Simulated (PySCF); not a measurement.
# CH₆B₂S: core binding energies at several levels of theory, part 2 of 3

PySCF 2.14.0. Atoms count from 0. Earlier steps stand in the parts before.

**6. Core-electron binding energies: PBE, X2C**

Job settings and geometry (Å):

```
{"job": {"kind": "xps", "xc": "PBE"}, "charge": 0, "multiplicity": 1}
B     -1.548383    -0.491612     0.188256
B     -0.755918    -0.024398    -1.198343
S      0.964278     0.359286    -1.321885
C      1.632633     0.133301     0.355323
H     -1.658075    -1.657525     0.502254
H     -2.055666     0.312834     0.940605
H     -1.329097     0.088072    -2.260529
H      1.509619    -0.907153     0.685979
H      2.704102     0.370079     0.322281
H      1.140884     0.812930     1.064714
```

Level: delta-SCF UKS PBE, pcX-2 on the ionised atom, pcseg-1 elsewhere, spin-free X2C.

The program printed:

```text
ground state, core basis on atom 0 (B), 121 functions
  cycle   1  E = -490.20500662  |g| = 3.11e-01
  cycle   2  E = -490.18204135  |g| = 4.15e-01
  cycle   3  E = -490.23728916  |g| = 8.54e-02
  cycle   4  E = -490.23959367  |g| = 2.76e-02
  cycle   5  E = -490.23982885  |g| = 1.00e-02
  cycle   6  E = -490.23986425  |g| = 2.88e-03
  cycle   7  E = -490.23986528  |g| = 6.46e-04
  cycle   8  E = -490.23986581  |g| = 8.44e-05
  E(ground) = -490.23985193 Eh
hole in B 1s of atom 0
  cycle   1  E = -482.64465363  |g| = 1.16e+00
  cycle   2  E = -480.67279793  |g| = 1.99e+00
  cycle   3  E = -482.82613484  |g| = 5.44e-01
  cycle   4  E = -482.62769416  |g| = 7.09e-01
  cycle   5  E = -483.03884693  |g| = 1.61e-01
  cycle   6  E = -482.92273097  |g| = 3.81e-01
  cycle   7  E = -482.96379370  |g| = 3.05e-01
  cycle   8  E = -483.05485664  |g| = 1.10e-01
  cycle   9  E = -482.97361327  |g| = 2.88e-01
  cycle  10  E = -483.05751353  |g| = 9.11e-02
  cycle  11  E = -482.99687040  |g| = 2.51e-01
  cycle  12  E = -482.97854957  |g| = 2.78e-01
  cycle  13  E = -482.98974089  |g| = 2.62e-01
  cycle  14  E = -483.05966768  |g| = 8.09e-02
  cycle  15  E = -482.98625479  |g| = 2.66e-01
  cycle  16  E = -483.06372290  |g| = 4.83e-02
  cycle  17  E = -483.05909165  |g| = 8.61e-02
  cycle  18  E = -483.06302180  |g| = 5.66e-02
  cycle  19  E = -483.06589592  |g| = 1.20e-02
  cycle  20  E = -483.06601476  |g| = 4.09e-03
  cycle  21  E = -483.06602326  |g| = 2.60e-03
  cycle  22  E = -483.06602902  |g| = 6.30e-04
  cycle  23  E = -483.06602950  |g| = 8.06e-05
  E(ion) = -483.06597703 Eh   <S^2> = 1.0330   hole on atom = 1.000   binding energy = 195.211 eV
ground state, core basis on atom 1 (B), 121 functions
  cycle   1  E = -490.24128584  |g| = 5.61e-02
  cycle   2  E = -490.24113734  |g| = 2.47e-02
  cycle   3  E = -490.24089685  |g| = 3.57e-02
  cycle   4  E = -490.24134546  |g| = 4.58e-03
  cycle   5  E = -490.24135325  |g| = 3.13e-04
  E(ground) = -490.24121063 Eh
hole in B 1s of atom 1
  cycle   1  E = -482.65391983  |g| = 1.18e+00
  cycle   2  E = -480.89781845  |g| = 2.03e+00
  cycle   3  E = -482.88040136  |g| = 5.40e-01
  cycle   4  E = -482.91138341  |g| = 5.00e-01
  cycle   5  E = -483.08459337  |g| = 1.02e-01
  cycle   6  E = -483.09050496  |g| = 5.75e-02
  cycle   7  E = -483.09255134  |g| = 1.68e-02
  cycle   8  E = -483.09275306  |g| = 5.73e-03
  cycle   9  E = -483.09279004  |g| = 2.21e-03
  cycle  10  E = -483.09280147  |g| = 8.84e-04
  cycle  11  E = -483.09280374  |g| = 2.20e-04
  E(ion) = -483.09256861 Eh   <S^2> = 0.8143   hole on atom = 1.000   binding energy = 194.524 eV
ground state, core basis on atom 2 (S), 132 functions
  cycle   1  E = -490.38551974  |g| = 3.54e-01
  cycle   2  E = -490.38547852  |g| = 5.19e-02
  cycle   3  E = -490.38495082  |g| = 5.87e-02
  cycle   4  E = -490.38569677  |g| = 1.92e-02
  cycle   5  E = -490.38582278  |g| = 3.87e-03
  cycle   6  E = -490.38582691  |g| = 3.08e-04
  E(ground) = -490.38596046 Eh
hole in S 1s of atom 2
  cycle   1  E = -398.28169436  |g| = 5.17e+00
  cycle   2  E = -397.68670088  |g| = 2.69e+00
  cycle   3  E = -394.16543326  |g| = 2.30e+00
  cycle   4  E = -399.08071588  |g| = 7.38e-01
  cycle   5  E = -399.39034082  |g| = 4.17e-01
  cycle   6  E = -399.47007648  |g| = 2.19e-01
  cycle   7  E = -399.49632588  |g| = 5.92e-02
  cycle   8  E = -399.49818728  |g| = 1.21e-02
  cycle   9  E = -399.49825188  |g| = 5.66e-03
  cycle  10  E = -399.49826979  |g| = 5.69e-04
  cycle  11  E = -399.49827090  |g| = 1.40e-04
  E(ion) = -399.49837764 Eh   <S^2> = 0.7512   hole on atom = 1.000   binding energy = 2473.177 eV
hole in S 2p of atom 2
  cycle   1  E = -483.73651099  |g| = 1.53e+00
  cycle   2  E = -483.00534084  |g| = 1.70e+00
  cycle   3  E = -484.00362708  |g| = 4.81e-01
  cycle   4  E = -484.15025317  |g| = 1.87e-01
  cycle   5  E = -484.16487449  |g| = 1.03e-01
  cycle   6  E = -484.17171836  |g| = 1.63e-02
  cycle   7  E = -484.17185351  |g| = 7.65e-03
  cycle   8  E = -484.17188276  |g| = 2.02e-03
  cycle   9  E = -484.17188503  |g| = 3.36e-04
  E(ion) = -484.17195104 Eh   <S^2> = 0.7519   hole on atom = 1.001   binding energy = 169.092 eV
  2p3/2 = 168.576 eV   2p1/2 = 169.808 eV
ground state, core basis on atom 3 (C), 121 functions
  cycle   1  E = -490.24756811  |g| = 7.21e-02
  cycle   2  E = -490.24744792  |g| = 2.43e-02
  cycle   3  E = -490.24714335  |g| = 3.86e-02
  cycle   4  E = -490.24762446  |g| = 3.44e-03
  cycle   5  E = -490.24762792  |g| = 8.46e-04
  cycle   6  E = -490.24762800  |g| = 1.71e-04
  E(ground) = -490.24744829 Eh
hole in C 1s of atom 3
  cycle   1  E = -479.00216747  |g| = 1.52e+00
  cycle   2  E = -477.55972771  |g| = 2.22e+00
  cycle   3  E = -479.38844425  |g| = 5.29e-01
  cycle   4  E = -479.43617757  |g| = 4.16e-01
  cycle   5  E = -479.56411881  |g| = 7.42e-02
  cycle   6  E = -479.56685182  |g| = 2.68e-02
  cycle   7  E = -479.56727913  |g| = 6.53e-03
  cycle   8  E = -479.56731158  |g| = 1.45e-03
  cycle   9  E = -479.56731218  |g| = 2.92e-04
  E(ion) = -479.56728076 Eh   <S^2> = 0.7631   hole on atom = 1.000   binding energy = 290.622 eV
```

It took 14 s on 1 thread of Arm Neoverse V1, shared host; peak memory 0.56 GiB.

Binding energies by hole, beside the orbital energy of the ground state; the difference holds orbital relaxation and, for a density functional, its self-interaction error:

```
     hole  stands for                environment  ΔSCF (eV; 2p as the shell's mean)  −ε (eV)   ⟨S²⟩
B1s on B0          B0     boron bonded to B, 2 H                  195.21 (doubtful)    177.3  1.033
B1s on B1          B1    boron bonded to B, S, H                             194.52    177.1  0.814
S1s on S2          S2      sulfur bonded to C, B                            2473.18   2403.3  0.751
S2p on S2          S2      sulfur bonded to C, B                             168.99    155.1  0.752
C1s on C3          C3  methyl carbon bonded to S                             290.62    270.1  0.763
```

Doubtful: the ion did not converge, its hole moved, or its ⟨S²⟩ is well above 0.75.

With the spin-orbit splitting: S2 2p3/2 168.58, 2p1/2 169.81 eV. The table gives each 2p level as the mean over the whole 2p shell (two parts 2p3/2, one part 2p1/2), which differs a little from the single hole in the log.

**7. X-ray photoelectron lines: HF, X2C**

Same as in step 6 but for these lines:

```diff
@@ -1,2 +1,2 @@
-{"job": {"kind": "xps", "xc": "PBE"}, "charge": 0, "multiplicity": 1}
+{"job": {"kind": "xps", "xc": "HF"}, "charge": 0, "multiplicity": 1}
 B     -1.548383    -0.491612     0.188256
```

Level: delta-SCF UKS HF, pcX-2 on the ionised atom, pcseg-1 elsewhere, spin-free X2C.

The program printed:

```text
ground state, core basis on atom 0 (B), 121 functions
  cycle   1  E = -489.13966935  |g| = 3.66e-01
  cycle   2  E = -489.19393979  |g| = 1.47e-01
  cycle   3  E = -489.20090246  |g| = 4.55e-02
  cycle   4  E = -489.20192325  |g| = 6.58e-03
  cycle   5  E = -489.20195078  |g| = 2.33e-03
  cycle   6  E = -489.20195536  |g| = 9.14e-04
  cycle   7  E = -489.20195609  |g| = 2.64e-04
  E(ground) = -489.20195609 Eh
hole in B 1s of atom 0
  cycle   1  E = -481.59538166  |g| = 1.13e+00
  cycle   2  E = -481.88618237  |g| = 4.26e-01
  cycle   3  E = -481.98034414  |g| = 1.16e-01
  cycle   4  E = -481.98866791  |g| = 2.48e-02
  cycle   5  E = -481.98961357  |g| = 1.33e-02
  cycle   6  E = -481.99001967  |g| = 5.76e-03
  cycle   7  E = -481.99015707  |g| = 3.70e-03
  cycle   8  E = -481.99066248  |g| = 1.04e-02
  cycle   9  E = -481.99012873  |g| = 3.08e-03
  cycle  10  E = -481.99012041  |g| = 1.76e-03
  cycle  11  E = -481.99014757  |g| = 1.94e-03
  cycle  12  E = -481.99014407  |g| = 1.82e-03
  cycle  13  E = -481.99014162  |g| = 3.55e-03
  cycle  14  E = -481.99011699  |g| = 3.72e-03
  cycle  15  E = -481.99011885  |g| = 3.02e-03
  cycle  16  E = -481.99011947  |g| = 2.32e-03
  cycle  17  E = -481.99012098  |g| = 2.07e-04
  E(ion) = -481.99012098 Eh   <S^2> = 0.7746   hole on atom = 1.000   binding energy = 196.244 eV
ground state, core basis on atom 1 (B), 121 functions
  cycle   1  E = -489.20448301  |g| = 2.35e-02
  cycle   2  E = -489.20456279  |g| = 3.36e-03
  cycle   3  E = -489.20456796  |g| = 1.26e-03
  cycle   4  E = -489.20456862  |g| = 3.63e-04
  E(ground) = -489.20456862 Eh
hole in B 1s of atom 1
  cycle   1  E = -481.59695842  |g| = 1.15e+00
  cycle   2  E = -481.79047555  |g| = 6.73e-01
  cycle   3  E = -481.99814425  |g| = 1.75e-01
  cycle   4  E = -482.01524315  |g| = 2.90e-02
  cycle   5  E = -482.01640383  |g| = 1.70e-02
  cycle   6  E = -482.01744932  |g| = 1.45e-02
  cycle   7  E = -482.01860239  |g| = 1.47e-02
  cycle   8  E = -482.01868594  |g| = 1.48e-02
  cycle   9  E = -482.01790102  |g| = 1.50e-02
  cycle  10  E = -482.01828033  |g| = 1.43e-02
[... 30 cycles left out ...]
  cycle  41  E = -482.00907883  |g| = 3.10e-02
  cycle  42  E = -482.00887907  |g| = 3.40e-02
  cycle  43  E = -482.00923389  |g| = 2.71e-02
  cycle  44  E = -482.01523385  |g| = 1.54e-02
  cycle  45  E = -482.01481516  |g| = 2.77e-02
  cycle  46  E = -482.01513129  |g| = 2.82e-02
  cycle  47  E = -482.01731040  |g| = 2.36e-02
  cycle  48  E = -482.01355490  |g| = 1.81e-02
  cycle  49  E = -482.01541598  |g| = 4.21e-02
  cycle  50  E = -482.01336233  |g| = 2.17e-02
hole again with damping 0.5
  cycle   1  E = -481.59695842  |g| = 1.15e+00
  cycle   2  E = -481.79047555  |g| = 6.73e-01
  cycle   3  E = -482.01251950  |g| = 6.89e-02
  cycle   4  E = -482.01450639  |g| = 4.00e-02
  cycle   5  E = -482.01537957  |g| = 2.74e-02
  cycle   6  E = -482.01645344  |g| = 1.74e-02
  cycle   7  E = -482.01735551  |g| = 1.52e-02
  cycle   8  E = -482.01854821  |g| = 1.53e-02
  cycle   9  E = -482.01863194  |g| = 1.54e-02
  cycle  10  E = -482.01812103  |g| = 1.53e-02
[... 60 cycles left out ...]
  cycle  71  E = -482.01228298  |g| = 2.16e-02
  cycle  72  E = -482.00998947  |g| = 3.34e-02
  cycle  73  E = -482.00985470  |g| = 3.68e-02
  cycle  74  E = -482.00890698  |g| = 3.08e-02
  cycle  75  E = -482.00954068  |g| = 3.51e-02
  cycle  76  E = -482.01007875  |g| = 2.90e-02
  cycle  77  E = -482.01016695  |g| = 3.03e-02
  cycle  78  E = -482.01184352  |g| = 1.17e-02
  cycle  79  E = -482.01188835  |g| = 1.25e-02
  cycle  80  E = -482.01484617  |g| = 2.24e-02
hole again, all orbitals by overlap
  cycle   1  E = -481.59695842  |g| = 1.15e+00
  cycle   2  E = -481.79047555  |g| = 6.73e-01
  cycle   3  E = -482.01251950  |g| = 6.89e-02
  cycle   4  E = -482.01450639  |g| = 4.00e-02
  cycle   5  E = -482.01537957  |g| = 2.74e-02
  cycle   6  E = -482.01645344  |g| = 1.74e-02
  cycle   7  E = -482.01735551  |g| = 1.52e-02
  cycle   8  E = -482.01854821  |g| = 1.53e-02
  cycle   9  E = -482.01863194  |g| = 1.54e-02
  cycle  10  E = -482.01812103  |g| = 1.53e-02
[... 60 cycles left out ...]
  cycle  71  E = -482.01228298  |g| = 2.16e-02
  cycle  72  E = -482.00998947  |g| = 3.34e-02
  cycle  73  E = -482.00985470  |g| = 3.68e-02
  cycle  74  E = -482.00890698  |g| = 3.08e-02
  cycle  75  E = -482.00954068  |g| = 3.51e-02
  cycle  76  E = -482.01007875  |g| = 2.90e-02
  cycle  77  E = -482.01016695  |g| = 3.03e-02
  cycle  78  E = -482.01184352  |g| = 1.17e-02
  cycle  79  E = -482.01188835  |g| = 1.25e-02
  cycle  80  E = -482.01484617  |g| = 2.24e-02
  E(ion) = -482.01484617 Eh   <S^2> = 0.8011   hole on atom = 1.000   binding energy = 195.642 eV
ground state, core basis on atom 2 (S), 132 functions
  cycle   1  E = -489.34816535  |g| = 9.90e-02
  cycle   2  E = -489.34838802  |g| = 9.55e-03
  cycle   3  E = -489.34840141  |g| = 3.00e-03
  cycle   4  E = -489.34840364  |g| = 8.68e-04
  cycle   5  E = -489.34840411  |g| = 2.96e-04
  E(ground) = -489.34840411 Eh
hole in S 1s of atom 2
  cycle   1  E = -397.10650679  |g| = 5.05e+00
  cycle   2  E = -398.13891603  |g| = 1.14e+00
  cycle   3  E = -398.28257243  |g| = 1.32e-01
  cycle   4  E = -398.28797182  |g| = 2.63e-02
  cycle   5  E = -398.28828842  |g| = 5.40e-03
  cycle   6  E = -398.28832598  |g| = 2.60e-03
  cycle   7  E = -398.28833633  |g| = 1.28e-03
  cycle   8  E = -398.28834034  |g| = 6.05e-04
  cycle   9  E = -398.28834133  |g| = 2.84e-04
  E(ion) = -398.28834133 Eh   <S^2> = 0.7540   hole on atom = 1.000   binding energy = 2477.871 eV
hole in S 2p of atom 2
  cycle   1  E = -482.71172530  |g| = 1.49e+00
  cycle   2  E = -483.07272107  |g| = 5.49e-01
  cycle   3  E = -483.13555766  |g| = 3.41e-02
  cycle   4  E = -483.13651165  |g| = 1.49e-02
  cycle   5  E = -483.13672864  |g| = 7.04e-03
  cycle   6  E = -483.13682588  |g| = 3.86e-03
  cycle   7  E = -483.13686292  |g| = 1.86e-03
  cycle   8  E = -483.13687307  |g| = 7.29e-04
  cycle   9  E = -483.13687443  |g| = 2.91e-04
  E(ion) = -483.13687443 Eh   <S^2> = 0.7640   hole on atom = 1.001   binding energy = 169.024 eV
  2p3/2 = 168.614 eV   2p1/2 = 169.798 eV
ground state, core basis on atom 3 (C), 121 functions
  cycle   1  E = -489.21099713  |g| = 2.44e-02
  cycle   2  E = -489.21106656  |g| = 4.31e-03
  cycle   3  E = -489.21107285  |g| = 1.74e-03
  cycle   4  E = -489.21107406  |g| = 5.46e-04
  cycle   5  E = -489.21107428  |g| = 1.20e-04
  E(ground) = -489.21107428 Eh
hole in C 1s of atom 3
  cycle   1  E = -477.93946001  |g| = 1.49e+00
  cycle   2  E = -478.26524190  |g| = 8.27e-01
  cycle   3  E = -478.49644508  |g| = 1.15e-01
  cycle   4  E = -478.50270445  |g| = 2.41e-02
  cycle   5  E = -478.50348773  |g| = 1.52e-02
  cycle   6  E = -478.50406405  |g| = 7.66e-03
  cycle   7  E = -478.50425590  |g| = 2.85e-03
  cycle   8  E = -478.50428154  |g| = 1.16e-03
  cycle   9  E = -478.50428561  |g| = 6.33e-04
  cycle  10  E = -478.50428703  |g| = 3.14e-04
  E(ion) = -478.50428703 Eh   <S^2> = 0.8005   hole on atom = 1.000   binding energy = 291.347 eV
```

Run time: 33 s. Hardware: 1 thread of Arm Neoverse V1, shared host; peak memory 0.56 GiB.

**What went wrong.** The run did not converge. Numbers from the part that failed are no properties of the molecule.

**8. Core holes by ΔSCF: SCAN, X2C**

Same as in step 7 but for these lines:

```diff
@@ -1,2 +1,2 @@
-{"job": {"kind": "xps", "xc": "HF"}, "charge": 0, "multiplicity": 1}
+{"job": {"kind": "xps", "basis": "pcX-1"}, "charge": 0, "multiplicity": 1}
 B     -1.548383    -0.491612     0.188256
```

Level: delta-SCF UKS SCAN, pcX-1 on the ionised atom, pcseg-1 elsewhere, spin-free X2C.

The program printed:

```text
ground state, core basis on atom 0 (B), 100 functions
  cycle   1  E = -490.48462940  |g| = 2.64e-01
  cycle   2  E = -490.48408880  |g| = 2.83e-01
  cycle   3  E = -490.50851254  |g| = 5.59e-02
  cycle   4  E = -490.50939135  |g| = 2.07e-02
  cycle   5  E = -490.50951712  |g| = 7.67e-03
  cycle   6  E = -490.50953474  |g| = 2.24e-03
  cycle   7  E = -490.50953491  |g| = 8.27e-04
  cycle   8  E = -490.50953542  |g| = 1.07e-04
  E(ground) = -490.52862476 Eh
hole in B 1s of atom 0
  cycle   1  E = -482.89827095  |g| = 1.14e+00
  cycle   2  E = -481.22214411  |g| = 1.80e+00
  cycle   3  E = -483.06443209  |g| = 5.50e-01
  cycle   4  E = -483.07221881  |g| = 5.18e-01
  cycle   5  E = -483.26870343  |g| = 2.00e-01
  cycle   6  E = -483.20270357  |g| = 3.28e-01
  cycle   7  E = -483.29632926  |g| = 1.01e-01
  cycle   8  E = -483.29174310  |g| = 1.21e-01
  cycle   9  E = -483.29073302  |g| = 1.26e-01
  cycle  10  E = -483.28270386  |g| = 1.55e-01
  cycle  11  E = -483.30022755  |g| = 7.13e-02
  cycle  12  E = -483.30394477  |g| = 3.36e-02
  cycle  13  E = -483.30503766  |g| = 1.02e-02
  cycle  14  E = -483.30459474  |g| = 3.40e-02
  cycle  15  E = -483.30466571  |g| = 3.23e-02
  cycle  16  E = -483.30417414  |g| = 4.18e-02
  cycle  17  E = -483.30524792  |g| = 8.85e-03
  cycle  18  E = -483.30458769  |g| = 3.56e-02
  cycle  19  E = -483.30531940  |g| = 1.25e-02
  cycle  20  E = -483.30530982  |g| = 1.51e-02
  cycle  21  E = -483.30538362  |g| = 1.32e-02
  cycle  22  E = -483.30540776  |g| = 1.32e-02
  cycle  23  E = -483.30546622  |g| = 1.13e-02
  cycle  24  E = -483.30551597  |g| = 7.99e-03
  cycle  25  E = -483.30555508  |g| = 3.31e-03
  cycle  26  E = -483.30556325  |g| = 8.48e-04
  cycle  27  E = -483.30556466  |g| = 6.35e-04
  cycle  28  E = -483.30556424  |g| = 2.83e-04
  E(ion) = -483.32501883 Eh   <S^2> = 0.9864   hole on atom = 1.000   binding energy = 196.020 eV
ground state, core basis on atom 1 (B), 100 functions
  cycle   1  E = -490.51006684  |g| = 2.66e-02
  cycle   2  E = -490.50981950  |g| = 3.27e-02
  cycle   3  E = -490.51015208  |g| = 9.86e-03
  cycle   4  E = -490.51018431  |g| = 2.29e-03
  cycle   5  E = -490.51018712  |g| = 2.87e-04
  E(ground) = -490.52866543 Eh
hole in B 1s of atom 1
  cycle   1  E = -482.90578174  |g| = 1.16e+00
  cycle   2  E = -481.50715813  |g| = 1.82e+00
  cycle   3  E = -483.12158434  |g| = 5.32e-01
  cycle   4  E = -483.22025891  |g| = 3.90e-01
  cycle   5  E = -483.32698487  |g| = 7.76e-02
  cycle   6  E = -483.33041436  |g| = 4.11e-02
  cycle   7  E = -483.33156837  |g| = 1.49e-02
  cycle   8  E = -483.33179707  |g| = 8.38e-03
  cycle   9  E = -483.33191608  |g| = 5.66e-03
  cycle  10  E = -483.33199631  |g| = 2.91e-03
  cycle  11  E = -483.33201175  |g| = 8.91e-04
  cycle  12  E = -483.33201323  |g| = 2.72e-04
  E(ion) = -483.35197939 Eh   <S^2> = 0.8732   hole on atom = 1.000   binding energy = 195.288 eV
ground state, core basis on atom 2 (S), 112 functions
  cycle   1  E = -490.65760655  |g| = 2.61e-01
  cycle   2  E = -490.65756183  |g| = 3.29e-02
  cycle   3  E = -490.65708120  |g| = 4.95e-02
  cycle   4  E = -490.65786853  |g| = 5.45e-03
  cycle   5  E = -490.65787200  |g| = 3.15e-03
  cycle   6  E = -490.65787415  |g| = 3.65e-04
  E(ground) = -490.65958182 Eh
hole in S 1s of atom 2
  cycle   1  E = -398.41248418  |g| = 5.08e+00
  cycle   2  E = -398.68560530  |g| = 2.17e+00
  cycle   3  E = -398.82835583  |g| = 1.18e+00
  cycle   4  E = -399.56578299  |g| = 3.22e-01
  cycle   5  E = -399.61881947  |g| = 1.20e-01
  cycle   6  E = -399.62757885  |g| = 3.91e-02
  cycle   7  E = -399.62852261  |g| = 1.13e-02
  cycle   8  E = -399.62858618  |g| = 4.55e-03
  cycle   9  E = -399.62859840  |g| = 9.78e-04
  cycle  10  E = -399.62859822  |g| = 1.65e-04
  E(ion) = -399.62281484 Eh   <S^2> = 0.7515   hole on atom = 1.000   binding energy = 2477.237 eV
hole in S 2p of atom 2
  cycle   1  E = -483.96202265  |g| = 1.51e+00
  cycle   2  E = -483.83523248  |g| = 1.28e+00
  cycle   3  E = -484.34797429  |g| = 3.00e-01
  cycle   4  E = -484.39820099  |g| = 9.65e-02
  cycle   5  E = -484.40314516  |g| = 3.58e-02
  cycle   6  E = -484.40392446  |g| = 8.87e-03
  cycle   7  E = -484.40397745  |g| = 2.65e-03
  cycle   8  E = -484.40398346  |g| = 1.06e-03
  cycle   9  E = -484.40398448  |g| = 3.01e-04
  E(ion) = -484.41196730 Eh   <S^2> = 0.7547   hole on atom = 1.001   binding energy = 170.006 eV
  2p3/2 = 169.445 eV   2p1/2 = 170.676 eV
ground state, core basis on atom 3 (C), 100 functions
  cycle   1  E = -490.51048557  |g| = 5.39e-02
  cycle   2  E = -490.50915626  |g| = 8.41e-02
  cycle   3  E = -490.51118737  |g| = 8.13e-03
  cycle   4  E = -490.51120562  |g| = 4.95e-03
  cycle   5  E = -490.51121228  |g| = 1.35e-03
  cycle   6  E = -490.51121187  |g| = 1.32e-04
  E(ground) = -490.52832664 Eh
hole in C 1s of atom 3
  cycle   1  E = -479.22967672  |g| = 1.50e+00
  cycle   2  E = -478.24273764  |g| = 1.94e+00
  cycle   3  E = -479.67664215  |g| = 4.58e-01
  cycle   4  E = -479.73985812  |g| = 2.83e-01
  cycle   5  E = -479.79601547  |g| = 6.75e-02
  cycle   6  E = -479.79851332  |g| = 1.66e-02
  cycle   7  E = -479.79869890  |g| = 5.00e-03
  cycle   8  E = -479.79872363  |g| = 2.10e-03
  cycle   9  E = -479.79872809  |g| = 1.00e-03
  cycle  10  E = -479.79872890  |g| = 2.12e-04
  E(ion) = -479.81666045 Eh   <S^2> = 0.7738   hole on atom = 1.000   binding energy = 291.479 eV
```

Run time: 19 s. Hardware: 1 thread of Arm Neoverse V1, shared host; peak memory 0.56 GiB.

The holes in one table. −ε is the ground-state orbital energy:

```
     hole  stands for                environment  ΔSCF (eV; 2p as the shell's mean)  −ε (eV)   ⟨S²⟩
B1s on B0          B0     boron bonded to B, 2 H                  196.02 (doubtful)    180.2  0.986
B1s on B1          B1    boron bonded to B, S, H                  195.29 (doubtful)    180.0  0.873
S1s on S2          S2      sulfur bonded to C, B                            2477.24   2415.1  0.751
S2p on S2          S2      sulfur bonded to C, B                             169.86    158.3  0.755
C1s on C3          C3  methyl carbon bonded to S                             291.48    274.6  0.774
```

Doubtful: the ion did not converge, its hole moved, or its ⟨S²⟩ is well above 0.75.

With the spin-orbit splitting: S2 2p3/2 169.45, 2p1/2 170.68 eV. The table gives each 2p level as the mean over the whole 2p shell (two parts 2p3/2, one part 2p1/2), which differs a little from the single hole in the log.

[end of part 2 of 3]
